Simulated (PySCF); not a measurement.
# CO3Tm (Tm(CO3)+): the cost of one run

Computed with PySCF 2.14.0. Level: PBE0, Tm lcecp-1-SVP with ECP58, O def2-SVP, C def2-SVP; scalar-relativistic core potentials, no spin–orbit coupling.

1 further run of the same task is left out (for a known fault of the program).

## Step 1: The starting structure

5 atoms, charge 1, spin multiplicity 1.

Bond lengths: Tm1–O2 2.410 Å, Tm1–O3 2.410 Å, Tm1–C4 2.824 Å, O2–C4 1.293 Å, O3–C4 1.293 Å, C4–O5 1.250 Å. Angles: O2–Tm1–O3 54.3°, O2–Tm1–C4 27.2°, O3–Tm1–C4 27.2°, Tm1–O2–C4 94.6°, Tm1–O3–C4 94.6°, Tm1–C4–O2 58.3°, Tm1–C4–O3 58.3°, Tm1–C4–O5 180.0°, O2–C4–O3 116.6°, O2–C4–O5 121.7°, O3–C4–O5 121.7°.

Coordinates:

| atom | x (Å) | y (Å) | z (Å) |
| --- | --- | --- | --- |
| Tm1 | 0.0000 | 0.0000 | 0.0000 |
| O2 | 1.1000 | 0.0000 | 2.1443 |
| O3 | -1.1000 | 0.0000 | 2.1443 |
| C4 | 0.0000 | 0.0000 | 2.8243 |
| O5 | 0.0000 | 0.0000 | 4.0743 |

Formal oxidation states: Tm +3. Each metal's 12 4f electrons lie in its core potential, so multiplicities, spins and levels count the valence alone.

## Step 2: SCF at the start, singlet

run.py (the lines that set the calculation) reads:

```python
mol = gto.M(atom='''
Tm     0.00000     0.00000     0.00000
O      1.10000     0.00000     2.14430
O     -1.10000     0.00000     2.14430
C      0.00000     0.00000     2.82430
O      0.00000     0.00000     4.07430''',
    basis={'Tm': 'lcecp-1-SVP', 'O': 'def2-SVP', 'C': 'def2-SVP'},
    ecp={'Tm': 'lcecp-1-SVP'},
    charge=1, spin=0)
mf = dft.RKS(mol, xc='PBE0')
mf.grids.atom_grid = (50, 194)  # f atoms: unpruned, at least (60, 302)
mf = mf.density_fit()  # fitting sets: Tm AutoAux, O def2-universal-JKFIT, C def2-universal-JKFIT
mf.conv_tol = 1e-08; mf.max_cycle = 55
mf.kernel(dm0)  # dm0: free metal ions and neutral atoms
```

Launch:

```sh
$ OMP_NUM_THREADS=2 python run.py
```

What time and memory should one allow on 2 threads of Arm Neoverse V1, shared host?

About 2.5 s, with a peak of 0.43 GiB.
